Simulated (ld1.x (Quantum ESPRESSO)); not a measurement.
# Mg: generating and testing a PAW potential

Task: generate the file, and judge it by its errors in other configurations, its logarithmic derivatives, its ghosts and its cutoff.

The numbers are computed with ld1.x (Quantum ESPRESSO) 7.5 (PBEsol, scalar-relativistic, spin-unpolarised reference atom).

### Step 1. The atom and the settings

Typed settings, in words:

- element: magnesium (Mg, Z = 12)
- type: PAW
- frozen core: [He]
- valence charge: 10
- reference configuration: 2s2 2p6 3s2 3p0
- partial waves: 2s (bound): rcut 0.95, rcutus 1.20 bohr; 3s (bound): rcut 0.95, rcutus 1.20 bohr; 2p (bound): rcut 1.45, rcutus 1.55 bohr; 3p (bound, empty): rcut 1.45, rcutus 1.55 bohr; 3d channel at 0.15 Ry: rcut 1.50, rcutus 1.65 bohr; 3d channel at 1.7 Ry: rcut 1.50, rcutus 1.65 bohr
- local potential: all-electron potential smoothed inside 1.10 bohr (lloc = -1)
- core correction: Bessel-smoothed model core inside 0.65 bohr
- augmentation charge: BESSEL, radius 0.95 bohr

An earlier all-electron run gives the scale for the radii.

All-electron outer shells of the reference configuration (PBEsol, scalar-relativistic, ld1.x):

| shell | level (eV) | outermost node (bohr) | outermost maximum (bohr) |
| --- | --- | --- | --- |
| 1s | -1256.64 | – | 0.09 |
| 2s | -79.59 | 0.18 | 0.55 |
| 2p | -46.55 | – | 0.48 |
| 3s | -4.68 | 0.90 | 2.56 |
| 3p | -1.30 | 0.96 | 3.50 |

### Step 2. The generation run

File Mg.in:

```
 &input
   title='Mg', zed=12., rel=1, dft='PBESOL', iswitch=3,
   config='[Ne] 3s2 3p0 3d-2',
   nld=3, rlderiv=1.80, eminld=-8.0, emaxld=5.0, deld=0.04
 /
 &inputp
   pseudotype=3, lpaw=.true., tm=.true., lloc=-1, rcloc=1.10,
   nlcc=.true., new_core_ps=.true., rcore=0.65,
   which_augfun='BESSEL', rmatch_augfun=0.95,
   file_pseudopw='Mg.UPF', file_wfcaegen='ae.wfc', file_wfcncgen='nc.wfc', file_beta='beta', file_chi='chi', file_wfcusgen='us.wfc'
 /
6
2S  1  0   2.00   0.00  0.95  1.20  0.0
3S  2  0   2.00   0.00  0.95  1.20  0.0
2P  2  1   6.00   0.00  1.45  1.55  0.0
3P  3  1   0.00   0.00  1.45  1.55  0.0
3D  3  2  -2.00   0.15  1.50  1.65  0.0
3D  3  2  -2.00   1.70  1.50  1.65  0.0
 &test
   configts(1)='2s2 2p6 3s2 3p0'
 /
```

Launch:

```bash
$ ld1.x < Mg.in > Mg.out
```

What the program wrote to Mg.out (without the banner and most projector matrices):

```text
     Program LD1 v.7.5
     --------------------------- All-electron run ----------------------------

     Mg
     scalar relativistic calculation

     atomic number is 12.00
     dft =PBESOL   lsd =0 sic =0 latt =0  beta=0.20 tr2=1.0E-14
     Exchange-correlation= PBESOL
                           (   1   4  10   8   0   0   0)
     mesh =1129 r(mesh) = 100.99726 a.u. xmin = -7.00 dx = 0.01250
     1 Ry =  13.60569312 eV, c = 137.03599908

     n l     nl                  e(Ry)          e(Ha)          e(eV)
     1 0     1S 1( 2.00)       -92.3614       -46.1807     -1256.6411
     2 0     2S 1( 2.00)        -5.8500        -2.9250       -79.5934
     2 1     2P 1( 6.00)        -3.4214        -1.7107       -46.5510
     3 0     3S 1( 2.00)        -0.3439        -0.1720        -4.6792
     3 1     3P 1( 0.00)        -0.0959        -0.0480        -1.3054

     final scf error:  9.5E-15 reached in  28 iterations

     Etot =    -399.681241 Ry,    -199.840621 Ha,   -5437.940313 eV

     Ekin =     400.031463 Ry,     200.015731 Ha,    5442.705318 eV
     Encl =    -959.622327 Ry,    -479.811163 Ha,  -13056.326892 eV
     Eh   =     191.669192 Ry,      95.834596 Ha,    2607.792209 eV
     Exc  =     -31.759569 Ry,     -15.879784 Ha,    -432.110949 eV

     normalization and overlap integrals

     s(1S/1S) =  1.000000  <r> =   0.1308  <r2> =    0.0231  r(max) =   0.0854
     s(2S/2S) =  1.000000  <r> =   0.6984  <r2> =    0.5875  r(max) =   0.5502
     s(2P/2P) =  1.000000  <r> =   0.6898  <r2> =    0.6120  r(max) =   0.4796
     s(3S/3S) =  1.000000  <r> =   3.1533  <r2> =   11.6604  r(max) =   2.5602
     s(3P/3P) =  1.000000  <r> =   4.5592  <r2> =   25.1389  r(max) =   3.4994

     ------------------------ End of All-electron run ------------------------

     --------------------- Generating PAW atomic setup --------------------

      Generating local potential from pseudized AE potential:
      Matching radius rcloc =   1.1000

      Local pseudo, rcloc= 1.094 Estimated cut-off energy=    20.20 Ry

      Computing core charge for nlcc:

       r > 0.66 : true rho core
      Core charge pseudized with two Bessel functions
      Integrated core pseudo-charge :   0.02
      Wfc-us  2S rcutus= 1.209  Estimated cut-off energy=    36.03 Ry
      Wfc-us  3S rcutus= 1.209  Estimated cut-off energy=    75.05 Ry
      Wfc-us  2P rcutus= 1.553  Estimated cut-off energy=    35.11 Ry
      Wfc-us  3P rcutus= 1.553  Estimated cut-off energy=    68.23 Ry
      Wfc-us  3D rcutus= 1.632  Estimated cut-off energy=    38.63 Ry
      Wfc-us  3D rcutus= 1.632  Estimated cut-off energy=    40.41 Ry

     Required augmentation: BESSEL   radius:    0.950000
     Suggested rho cutoff for augmentation: 109.16 Ry

     Estimated PAW energy = -140.396861 Ryd

     The PAW screened D coefficients
    -1.05943     0.44166     0.00000     0.00000     0.00000     0.00000
     0.44166     0.01633     0.00000     0.00000     0.00000     0.00000
     0.00000     0.00000    -3.41996    -0.30874     0.00000     0.00000
     0.00000     0.00000    -0.30874    -0.70284     0.00000     0.00000
     0.00000     0.00000     0.00000     0.00000    -0.01697    -0.02061
     0.00000     0.00000     0.00000     0.00000    -0.02061    -0.01971

     The PAW descreened D coefficients (US)
     0.33619    -0.41892     0.00000     0.00000     0.00000     0.00000
    -0.41892    -0.51456     0.00000     0.00000     0.00000     0.00000
     0.00000     0.00000     5.07686    -1.18329     0.00000     0.00000
     0.00000     0.00000    -1.18329    -1.84002     0.00000     0.00000
     0.00000     0.00000     0.00000     0.00000    -0.01919     0.00979
     0.00000     0.00000     0.00000     0.00000     0.00979     0.05322

     ------------------- End of pseudopotential generation -------------------

     [... the all-electron block is printed once more ...]


     Computing logarithmic derivative in   1.79295
     Computing logarithmic derivative in   1.79295
     Computing the partial wave expansion
     R is outside the sphere for l=    0 j= 0.00
     R is outside the sphere for l=    0 j= 0.00
     R is outside the sphere for l=    1 j= 0.00
     R is outside the sphere for l=    1 j= 0.00
     R is outside the sphere for l=    2 j= 0.00
     R is outside the sphere for l=    2 j= 0.00

     ---------------------- Testing the pseudopotential ----------------------

     Mg
     scalar relativistic calculation

     atomic number is 12.00   valence charge is 10.00
     dft = SLA  PW   PSX  PSC   lsd =0 sic =0 latt =0  beta=0.20 tr2=1.0E-14
     mesh =1129 r(mesh) = 100.99726 xmin = -7.00 dx = 0.01250

     n l     nl             e AE (Ry)        e PS (Ry)    De AE-PS (Ry)
     1 0     2S   1( 2.00)       -5.85000       -5.84993       -0.00007
     2 1     2P   1( 6.00)       -3.42144       -3.42136       -0.00007
     2 0     3S   1( 2.00)       -0.34392       -0.34391       -0.00001
     3 1     3P   1( 0.00)       -0.09594       -0.09594       -0.00000

     eps = 8.8E-15  iter =  9

     Etot =    -399.681241 Ry,    -199.840621 Ha,   -5437.940313 eV
     Etotps =  -140.396839 Ry,     -70.198419 Ha,   -1910.196303 eV

     Ekin =     130.785226 Ry,      65.392613 Ha,    1779.423657 eV
     Encl =    -338.038298 Ry,    -169.019149 Ha,   -4599.245341 eV
     Ehrt =      98.615912 Ry,      49.307956 Ha,    1341.737840 eV
     Ecxc =     -31.759680 Ry,     -15.879840 Ha,    -432.112459 eV
     (Ecc =      -0.013005 Ry,      -0.006503 Ha,      -0.176946 eV)

     ---------------------- End of pseudopotential test ----------------------
```

It took 2.2 s on 1 thread of Neoverse-V2, shared host. (Generation and the later configuration tests together.)

Partial waves on a coarse radial grid (AE all-electron, PS pseudo):

```
r (bohr)   2p AE   2p PS    2s AE   2s PS
   0.082  0.2230  0.0136  -0.5428  0.2582
   0.165  0.5793  0.0538  -0.1003  0.5043
   0.248  0.8661  0.1168   0.4510  0.7209
   0.330  1.0453  0.1957   0.8627  0.8950
   0.413  1.1328  0.2852   1.1114  1.0232
   0.495  1.1498  0.3755   1.2199  1.0994
   0.578  1.1198  0.4610   1.2317  1.1266
   0.660  1.0612  0.5329   1.1814  1.1088
   0.742  0.9864  0.5871   1.0957  1.0549
   0.825  0.9030  0.6208   0.9910  0.9734
   0.908  0.8177  0.6322   0.8807  0.8757
   0.990  0.7352  0.6227   0.7735  0.7732
   1.072  0.6568  0.5954   0.6725  0.6729
   1.155  0.5828  0.5542   0.5789  0.5790
   1.238  0.5150  0.5042   0.4950  0.4950
   1.320  0.4541  0.4512   0.4218  0.4218
   1.402  0.3993  0.3989   0.3579  0.3579
   1.485  0.3497  0.3497   0.3020  0.3020
   1.568  0.3056  0.3056   0.2540  0.2540
   1.650  0.2672  0.2672   0.2135  0.2135
   1.733  0.2329  0.2329   0.1788  0.1788
   1.815  0.2031  0.2031   0.1498  0.1498
   1.898  0.1767  0.1767   0.1250  0.1250
   1.980  0.1540  0.1540   0.1045  0.1045
   2.062  0.1341  0.1341   0.0872  0.0872
   2.145  0.1164  0.1164   0.0725  0.0725
```

(Continued in part 2 of 2.)
